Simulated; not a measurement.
**A Cd vacancy in chalcopyrite CdGeP2, 63 atoms, charge −2**

Wanted: path and barrier of the jump (PBEsol and HSE06).

Program: an electronic-structure code, PAW, plane waves. These are calculated values, not measurements.

### 1 Starting point

63 atoms (15 Cd, 16 Ge, 32 P); a = 11.427 Å, b = 11.427 Å, c = 10.838 Å, α = 90.00°, β = 90.00°, γ = 90.01°. All atoms were shaken off their sites by about 0.02 Å along each axis; atoms next to an added one may be pushed further to make room. Defect site 1: (0.500, 0.250, 0.250).

The runs, in order: (2) PBEsol relaxation at the single k point (¼, ¼, ¼), on 1 × NVIDIA GB200 with 8 threads of Arm Neoverse-V2; (3) HSE06 single point at the single k point (¼, ¼, ¼), on 1 × NVIDIA GB200 with 8 threads of Arm Neoverse-V2; (4) PBEsol band at the single k point (¼, ¼, ¼), on 1 × NVIDIA GB200 with 8 threads of Arm Neoverse-V2; (5) HSE06 single point at the single k point (¼, ¼, ¼), on 1 × NVIDIA GB200 with 8 threads of Arm Neoverse-V2.

### 2 PBEsol relaxation in the fixed cell

Contents of in.yaml:

```yaml
crystal:
  lattice:
    - [11.426898, -0.000724, -0.000256]
    - [-0.000724, 11.426898, -0.000256]
    - [-0.000241, -0.000241, 10.837873]
  atoms:
    - { symbol: Cd, position: [0.004816, 0.997923, 0.003468] }
    - { symbol: Cd, position: [0.998033, 0.498730, 0.997988] }
    - { symbol: Cd, position: [0.502666, 0.995951, 0.998086] }
    - { symbol: Cd, position: [0.499168, 0.502908, 0.000144] }
    - { symbol: Cd, position: [0.001192, 0.249647, 0.252893] }
    - { symbol: Cd, position: [0.997785, 0.748715, 0.251389] }
    - { symbol: Cd, position: [0.500263, 0.753092, 0.250493] }
    - { symbol: Cd, position: [0.252292, 0.997016, 0.747340] }
    - { symbol: Cd, position: [0.248512, 0.501489, 0.749924] }
    - { symbol: Cd, position: [0.749990, 0.001061, 0.751327] }
    - { symbol: Cd, position: [0.750615, 0.495760, 0.749330] }
    - { symbol: Cd, position: [0.251106, 0.248398, 0.497506] }
    - { symbol: Cd, position: [0.249275, 0.750451, 0.501955] }
    - { symbol: Cd, position: [0.751005, 0.249885, 0.500731] }
    - { symbol: Cd, position: [0.751927, 0.749833, 0.497736] }
    - { symbol: Ge, position: [0.998568, 0.001195, 0.501085] }
    - { symbol: Ge, position: [0.001674, 0.500302, 0.499101] }
    - { symbol: Ge, position: [0.501029, 0.998192, 0.498326] }
    - { symbol: Ge, position: [0.496586, 0.501808, 0.501367] }
    - { symbol: Ge, position: [0.249166, 0.000086, 0.251449] }
    - { symbol: Ge, position: [0.247331, 0.499919, 0.250491] }
    - { symbol: Ge, position: [0.754382, 0.999826, 0.250313] }
    - { symbol: Ge, position: [0.750091, 0.501445, 0.247998] }
    - { symbol: Ge, position: [0.249163, 0.251928, 0.001431] }
    - { symbol: Ge, position: [0.249088, 0.748920, 0.999831] }
    - { symbol: Ge, position: [0.750901, 0.247597, 0.999093] }
    - { symbol: Ge, position: [0.746817, 0.749196, 0.999338] }
    - { symbol: Ge, position: [0.001812, 0.248824, 0.750341] }
    - { symbol: Ge, position: [0.002901, 0.752725, 0.751415] }
    - { symbol: Ge, position: [0.499577, 0.248509, 0.749635] }
    - { symbol: Ge, position: [0.502208, 0.749412, 0.751464] }
    - { symbol: P, position: [0.139436, 0.124806, 0.121720] }
    - { symbol: P, position: [0.138814, 0.626080, 0.127420] }
    - { symbol: P, position: [0.639705, 0.125436, 0.125623] }
    - { symbol: P, position: [0.641911, 0.622158, 0.129819] }
    - { symbol: P, position: [0.107486, 0.126800, 0.623205] }
    - { symbol: P, position: [0.108846, 0.624624, 0.623952] }
    - { symbol: P, position: [0.610489, 0.125278, 0.622940] }
    - { symbol: P, position: [0.611528, 0.626034, 0.625211] }
    - { symbol: P, position: [0.360150, 0.374269, 0.124681] }
    - { symbol: P, position: [0.360724, 0.873603, 0.123954] }
    - { symbol: P, position: [0.860253, 0.375966, 0.125466] }
    - { symbol: P, position: [0.858199, 0.873582, 0.125647] }
    - { symbol: P, position: [0.373798, 0.110419, 0.377852] }
    - { symbol: P, position: [0.376433, 0.610826, 0.376137] }
    - { symbol: P, position: [0.875385, 0.110000, 0.373650] }
    - { symbol: P, position: [0.878443, 0.610680, 0.374000] }
    - { symbol: P, position: [0.122421, 0.391741, 0.376831] }
    - { symbol: P, position: [0.123746, 0.891919, 0.375432] }
    - { symbol: P, position: [0.627206, 0.391148, 0.374194] }
    - { symbol: P, position: [0.625379, 0.889767, 0.377630] }
    - { symbol: P, position: [0.127003, 0.360595, 0.874189] }
    - { symbol: P, position: [0.125415, 0.859124, 0.877365] }
    - { symbol: P, position: [0.627205, 0.361194, 0.874093] }
    - { symbol: P, position: [0.627122, 0.859558, 0.877019] }
    - { symbol: P, position: [0.390596, 0.373762, 0.626799] }
    - { symbol: P, position: [0.391693, 0.873569, 0.625601] }
    - { symbol: P, position: [0.889567, 0.373551, 0.626491] }
    - { symbol: P, position: [0.886188, 0.871579, 0.623742] }
    - { symbol: P, position: [0.375531, 0.139677, 0.876322] }
    - { symbol: P, position: [0.373192, 0.639625, 0.878311] }
    - { symbol: P, position: [0.874474, 0.138361, 0.875684] }
    - { symbol: P, position: [0.876025, 0.640834, 0.875271] }
  symmetry: { detect: false }
kpoints:
  mp_grid: { grid: [1, 1, 1], shift: [0.25, 0.25, 0.25] }
hamiltonian:
  xc: pbesol
total_charge: -2
scf:
  occupations: { method: fermi_dirac, width: 0.01 }
relax:
  f_tol: 0.03
  max_steps: 80
  escape_saddle: false
  adjacent_minimum: "off"
output:
  forces: true
  eigenvalues: true
  populations: true
  charged_corrections: { epsilon: 13 }
```

On the command line:

```
$ dft run in.yaml --threads 8 --pin off --max-ram 118750MiB --runs-dir r --events-out ev --progress --plain --backend cuda --devices 0, --max-vram 170GiB
```

The log of the run:

```text
Pseudopotentials: kind: paw
Functional definition: PBEsol
  exchange = pbesol_x
  correlation = pbesol_c
Crystal: 63 atoms, lattice volume = 1415.144 Å³
Basis set: ecut = 420 eV, 27593 PW (Γ), exchange–correlation on 160×160×150 points (8 copies of the dense FFT grid, shifted against one another)
Bands: 412, of which v1, the nominal top of the filled ones, is band 343 counted from 1 (342 counted from 0)
Symmetry: 1 space group operations
k-points: 1
Non-local potential: Cd, projectors of the file, l = 0: 3, l = 1: 2, l = 2: 2, l = 3: 1
Non-local potential: Ge, projectors of the file, l = 0: 2, l = 1: 2, l = 2: 3, l = 3: 1
Non-local potential: P, projectors of the file, l = 0: 2, l = 1: 2, l = 2: 2
PAW form: soft (Blöchl's): semilocal exchange-correlation on the pseudo side does not see the compensation charge
PAW frozen core: Cd, regenerated for the run's functional, and the local potential with it (the file was generated under x = pbe(κ = 0.804, μ = 0.2195149727645171), c = pbe(β = 0.06672455060314922))
PAW frozen core: Ge, regenerated for the run's functional, and the local potential with it (the file was generated under x = pbe(κ = 0.804, μ = 0.2195149727645171), c = pbe(β = 0.06672455060314922))
PAW frozen core: P, regenerated for the run's functional, and the local potential with it (the file was generated under x = pbe(κ = 0.804, μ = 0.2195149727645171), c = pbe(β = 0.06672455060314922))
PAW one-centre angular grid: Cd, 590 points (default); XC on 64 Gauss nodes
PAW one-centre angular grid: Ge, 590 points (default); XC on 64 Gauss nodes
PAW one-centre angular grid: P, 110 points (default); XC on 64 Gauss nodes
Initial density: superposition of atomic densities (neutral atoms scaled as one to the charged cell's electrons: chi_scale 0, normalization atom), corrected by the library's trained network
Initial wavefunctions: pseudopotential atomic-orbital guess
Functional: x = pbesol(κ = 0.804, μ = 0.12345679012345678), c = pbesol(β = 0.046)
SCF iter   1: F=—  HF=-214486.643065 eV  |F-HF|=—  |Δ(HF+E_count)|=         —  Δρ=1.58e-2  dr2=3.78e0  ethr=1.77e-3  ⟨swp⟩=8.0  Hψ=1756  notcnv=0  defer=7
preconditioner: auto → Resta (q_TF=auto, 2.418 Å⁻¹)  ε∞=5.4  [insulator: Δε(μ)=1.314 eV  Ē_g=9.472 eV  σ=0.010 eV  W_gap=1.00  n_scr=340 (ndim 8)  ℏωp=19.9 eV  f_vac=0.032  D(μ)=0.00/eV (n_scr^D=0)  ε∞_Penn≈5.4]
SCF iter   2: F=—  HF=-214485.475565 eV  |F-HF|=—  |Δ(HF+E_count)|=    1.17e0  Δρ=3.68e-3  dr2=2.64e-1  ethr=5.51e-4  ⟨swp⟩=2.0  Hψ=653  notcnv=0  defer=60
SCF iter   3: F=—  HF=-214485.404634 eV  |F-HF|=—  |Δ(HF+E_count)|=   7.09e-2  Δρ=1.87e-3  dr2=6.91e-2  ethr=3.84e-5  ⟨swp⟩=5.0  Hψ=654  notcnv=0  defer=60
SCF iter   4: F=—  HF=-214485.394399 eV  |F-HF|=—  |Δ(HF+E_count)|=   1.02e-2  Δρ=5.37e-4  dr2=5.12e-3  ethr=1.01e-5  ⟨swp⟩=5.0  Hψ=655  notcnv=0  defer=60
SCF iter   5: F=—  HF=-214485.393195 eV  |F-HF|=—  |Δ(HF+E_count)|=   1.20e-3  Δρ=2.34e-4  dr2=1.15e-3  ethr=7.47e-7  ⟨swp⟩=2.0  Hψ=704  notcnv=0  defer=60
SCF iter   6: F=—  HF=-214485.393672 eV  |F-HF|=—  |Δ(HF+E_count)|=   4.78e-4  Δρ=7.20e-5  dr2=1.08e-4  ethr=1.67e-7  ⟨swp⟩=2.0  Hψ=586  notcnv=0  defer=60
SCF iter   7: F=-214485.393738 eV  HF=-214485.393736 eV  |F-HF|=2.44e-6  |Δ(HF+E_count)|=   6.33e-5  Δρ=2.22e-5  dr2=1.26e-5  ethr=3.28e-9  ⟨swp⟩=11.0  Hψ=2381  notcnv=0
SCF 1 converged in 7 iterations: F = -214485.393738 eV  dr2 = 1.26e-5
relax step   1: F+E_penalty+E_count = -214485.39373819 eV  Δ(F+E_penalty+E_count) = +0.000e0 eV  max|allowed force component| = 1.195e0 eV/Å  Δτ_max = 0.0000 Å  (7 SCF iters, dr2 threshold 2.25e-5 eV, accepted)
[... 11 lines left out ...]
relax step   2: F+E_penalty+E_count = -214486.40621261 eV  Δ(F+E_penalty+E_count) = -1.012e0 eV  max|allowed force component| = 3.802e-1 eV/Å  Δτ_max = 0.1956 Å  (6 SCF iters, dr2 threshold 8.93e-5 eV, accepted)
[... 8 lines left out ...]
relax step   3: F+E_penalty+E_count = -214486.61065570 eV  Δ(F+E_penalty+E_count) = -2.044e-1 eV  max|allowed force component| = 8.190e-2 eV/Å  Δτ_max = 0.1900 Å  (6 SCF iters, dr2 threshold 9.04e-6 eV, accepted)
[... 9 lines left out ...]
relax step   4: F+E_penalty+E_count = -214486.62107071 eV  Δ(F+E_penalty+E_count) = -1.042e-2 eV  max|allowed force component| = 2.798e-2 eV/Å  Δτ_max = 0.0261 Å  (7 SCF iters, accepted)
SCF converged after 7 iterations
Free energy (F): -214486.621071 eV
Harris-Foulkes:  -214486.621071 eV  (|F-HF|=1.40e-9)
Internal energy: -214486.621071 eV  (E = F + TS)
E sigma→0 (E₀):  -214486.621071 eV
Fermi energy:    8.298462 eV
--- Per-component energies (eV) ---
  E_band       = -9981.993151
  E_kinetic    = 11596.164150
  E_local      = -103023.331310  (includes V_loc(G=0)·N_el)
  E_nonlocal   = 8366.532543
  E_hartree    = 46362.953086
  E_xc         = -5792.330135
  E_vxc        = -6305.763210  (∫ρ·V_xc dr)
  E_paw        = -109601.510260  (= ΣΔE_a)
  E_vpaw       = -13341.505272  (= ΣTr[D̂ρ^β])
  E_aug_tail   = 0.005499  (compensation charges beyond the density's cutoff)
  E_ewald      = -62416.396093
  E_core_change = 21.291449  (= ΣΔE_core)
  E_smearing   = -0.000000  (= −TS)
  E_closure    = -0.000000  (closes the sum)
  E_deformation_potential = -26.800861  (in the stress; not in F)
  Σ components = -214486.621071   (vs F -214486.621071, Δ=0.00e0)
--- Forces (eV/Å), atoms counted from 1 ---
  atom   1  Cd     0.00720142     0.00459474    -0.00085918
  atom   2  Cd    -0.00256945     0.00755684    -0.00452681
  atom   3  Cd    -0.00950445     0.01366794     0.01561934
  atom   4  Cd     0.00592703    -0.00394744     0.00606317
  atom   5  Cd     0.00155759    -0.00671641     0.01578232
  atom   6  Cd    -0.00761303    -0.00815316    -0.00179902
  atom   7  Cd    -0.00124401    -0.00524150    -0.00338042
  atom   8  Cd    -0.00053514    -0.00021041     0.01140255
  atom   9  Cd     0.00670518     0.00340178     0.00339879
  atom  10  Cd    -0.01452185    -0.01181722     0.00488904
  atom  11  Cd    -0.00391262    -0.01171910     0.00967416
  atom  12  Cd     0.00863910    -0.00294134    -0.01749877
  atom  13  Cd    -0.00195825     0.00117409     0.00512252
  atom  14  Cd    -0.00592088    -0.00489058    -0.00663933
  atom  15  Cd     0.00362802     0.00883397    -0.00034925
  atom  16  Ge     0.00620058     0.01197131     0.00722542
  atom  17  Ge     0.00676831    -0.00713881    -0.00426548
  atom  18  Ge    -0.00466511    -0.01797137     0.00639180
  atom  19  Ge    -0.01362928     0.02111591     0.02293271
  atom  20  Ge    -0.02797556    -0.01583960    -0.00165447
  atom  21  Ge    -0.00900557     0.01632085     0.01716123
  atom  22  Ge     0.01261417    -0.02738674     0.02461306
  atom  23  Ge     0.01504737    -0.00036720    -0.01639986
  atom  24  Ge    -0.02230895     0.00961669    -0.01586602
  atom  25  Ge     0.00193645     0.00102884    -0.02377550
  atom  26  Ge     0.02115870    -0.00964884    -0.02260338
  atom  27  Ge    -0.01887391     0.00982527    -0.01680556
  atom  28  Ge     0.00646048    -0.00493041    -0.01467943
  atom  29  Ge     0.01526774     0.00236887    -0.00629198
  atom  30  Ge    -0.00601854    -0.00306154    -0.01041565
  atom  31  Ge    -0.00006893    -0.00008251     0.00503143
  atom  32  P      0.00684516    -0.00388123    -0.01024263
  atom  33  P      0.01352591     0.00073119     0.00733629
  atom  34  P      0.00917139     0.01151459    -0.00263200
  atom  35  P      0.00940691    -0.00986051     0.01112701
  atom  36  P     -0.01167584     0.00967006    -0.00467300
  atom  37  P     -0.00704045    -0.00297505    -0.00220856
  atom  38  P      0.00307615     0.00417308    -0.00908513
  atom  39  P      0.00614878     0.00763384    -0.00493020
  atom  40  P     -0.00500177    -0.00526370    -0.00515403
  atom  41  P      0.01118055    -0.00279279     0.00118459
  atom  42  P     -0.00899192     0.01413882     0.00605640
  atom  43  P     -0.01308094     0.00577166     0.00692743
  atom  44  P      0.00323914     0.00887519     0.00966842
  atom  45  P      0.01049020    -0.00063281     0.00496712
  atom  46  P     -0.00195617     0.00470250    -0.00219666
  atom  47  P     -0.00106179     0.00572744     0.00008185
  atom  48  P     -0.00636919     0.00366259     0.00486241
  atom  49  P      0.00784741     0.01096621    -0.00026727
  atom  50  P      0.00408939    -0.01584153    -0.01906185
  atom  51  P     -0.00192126    -0.00106101     0.00424440
  atom  52  P      0.00783644     0.00023341     0.00428759
  atom  53  P     -0.00214364    -0.00900120     0.00309706
  atom  54  P      0.00986395     0.01521463    -0.00341535
  atom  55  P      0.00900515    -0.00313782     0.00767504
  atom  56  P      0.00689207    -0.00036029     0.00320959
  atom  57  P      0.00127396    -0.00020246    -0.00558655
  atom  58  P     -0.00253743    -0.00366538     0.00512243
  atom  59  P     -0.00786525    -0.00650664    -0.00353984
  atom  60  P      0.00051799    -0.00600411     0.00218442
  atom  61  P     -0.00575125     0.00274958     0.00321728
  atom  62  P     -0.01331516    -0.00362828    -0.00370264
  atom  63  P     -0.00048221    -0.00035958     0.00394398
  max |Σ_I F_I| component: 4.95e-6 eV/Å
--- Charged-cell corrections in eV (Makov–Payne, q = -2.000 e, ε = 13.000) ---
  F (periodic)     = -214486.621071  (uncorrected; the corrections below are reported, never added to it)
  E_corr1          = +0.559327  (monopole, q²α_M/2εL)
  F Makov-Payne    = -214486.061744  (F + E_corr1; no measured alignment; for a localised charge, not one spread in a band: unchecked)
--- Band table (eV) ---
  k-point 0: bands = [... 331 lower levels ..., "6.7921", "6.8681", "6.8995", "6.9413", "7.1020", "7.1418", "7.1842", "7.2300", "7.3096", "7.4027", "7.4230", "7.5994", "8.9975", "9.2598", "9.2898", "9.3430", "9.4011", "9.4239", "9.4517", "9.4762", "9.4987", "9.5755", "9.6112", "9.6286", ... 57 higher levels ...]
--- Relaxed structure (4 steps of the walk, 4 accepted, 0 SCFs on fresh bases) ---
  F+E_penalty+E_count = -214486.62107071 eV   max|allowed force component| = 2.798e-2 eV/Å
  atoms:
    - { symbol: Cd, position: [0.0010363820769024282, 1.0011270821435174, 0.0019467561220451143] }
    - { symbol: Cd, position: [1.0003620834289224, 0.5000285938458731, 1.0007711989340846] }
[... 9 atoms left out ...]
    - { symbol: Cd, position: [0.2592433628162916, 0.24406993648167902, 0.49104330260703244] }
[... 1 atom left out ...]
    - { symbol: Cd, position: [0.7393730322102233, 0.25574357841434314, 0.489906467338234] }
[... 3 atoms left out ...]
    - { symbol: Ge, position: [0.4967919149157954, 1.002663317615987, 0.49453220638542067] }
[... 5 atoms left out ...]
    - { symbol: Ge, position: [0.2550855301729758, 0.25592024152363657, 0.00653402923765496] }
[... 1 atom left out ...]
    - { symbol: Ge, position: [0.7486894419326228, 0.24633986049665413, 1.0041763802143246] }
[... 7 atoms left out ...]
    - { symbol: P, position: [0.6335266742868894, 0.1438887001481702, 0.1457589727935884] }
[... 5 atoms left out ...]
    - { symbol: P, position: [0.3705722666814169, 0.3595598952507065, 0.14714319201495135] }
[... 3 atoms left out ...]
    - { symbol: P, position: [0.39163739805476216, 0.11888025152682884, 0.3567237030912258] }
[... 5 atoms left out ...]
    - { symbol: P, position: [0.6053689570398941, 0.3758498848478866, 0.35084971509668084] }
[... 13 atoms left out; the next input holds them all, rounded ...]
--- Löwdin populations: 63 sites ---
  site symbol       q [e]
     0     Cd     18.7792
     1     Cd     18.7779
     2     Cd     18.7947
     3     Cd     18.7857
     4     Cd     18.7809
     5     Cd     18.7826
     6     Cd     18.7815
     7     Cd     18.7791
     8     Cd     18.7787
     9     Cd     18.7778
    10     Cd     18.7787
    11     Cd     18.7860
    12     Cd     18.7781
    13     Cd     18.7910
    14     Cd     18.7799
    15     Ge     13.7649
    16     Ge     13.7667
    17     Ge     13.7807
    18     Ge     13.7859
    19     Ge     13.7789
    20     Ge     13.7786
    21     Ge     13.7817
    22     Ge     13.7796
    23     Ge     13.7857
    24     Ge     13.7668
    25     Ge     13.7845
    26     Ge     13.7646
    27     Ge     13.7652
    28     Ge     13.7661
    29     Ge     13.7713
    30     Ge     13.7651
    31      P      5.6101
    32      P      5.6040
    33      P      5.3937
    34      P      5.6024
    35      P      5.6063
    36      P      5.6125
    37      P      5.6150
    38      P      5.6218
    39      P      5.4167
    40      P      5.6145
    41      P      5.6163
    42      P      5.6132
    43      P      5.4244
    44      P      5.6201
    45      P      5.6148
    46      P      5.6152
    47      P      5.6004
    48      P      5.6044
    49      P      5.3965
    50      P      5.6064
    51      P      5.6221
    52      P      5.6127
    53      P      5.6121
    54      P      5.6038
    55      P      5.6014
    56      P      5.6098
    57      P      5.5925
    58      P      5.5995
    59      P      5.6026
    60      P      5.5932
    61      P      5.6098
    62      P      5.5992
  spilling = 0.007601 (of n_electrons = 686.000000)
```

It took 3.8 s on 1 × NVIDIA GB200 with 8 threads of Arm Neoverse-V2, shared host; peak host memory 2 GiB.

The walk:

```tsv
accepted step	energy change (eV)	largest force component (eV/Å)	SCF cycles
1	0.000	1.195	7
2	-1.013	0.380	6
3	-1.217	0.082	6
4	-1.227	0.028	7
```

Largest shifts, less the median shift:

```tsv
atom	shift (Å)	dx	dy	dz
P50	0.395	-0.249	-0.174	-0.252
P44	0.321	0.204	0.098	-0.228
P40	0.319	0.120	-0.167	0.245
P34	0.313	-0.070	0.212	0.219
Cd3	0.243	0.047	0.171	0.166
Cd4	0.192	-0.048	-0.140	0.123
Cd14	0.189	-0.132	0.068	-0.116
Ge19	0.154	0.088	-0.076	-0.101
```

The shell about the vacant site (Å):

```tsv
atom	before (Å)	after (Å)	own shift (Å)
P50	2.554	2.171	0.396
P40	2.533	2.236	0.319
P34	2.528	2.253	0.312
P44	2.558	2.262	0.321
Cd3	3.985	3.749	0.242
Cd14	3.951	3.774	0.190
Cd4	3.960	3.775	0.192
Cd12	3.910	3.795	0.126
```

Top filled level 7.599 eV, lowest empty level 8.998 eV: 1.40 eV apart at the single k point (¼, ¼, ¼). This point lies off Γ, so the spacing can exceed the gap by much.

(Part 1 of 2 ends here.)
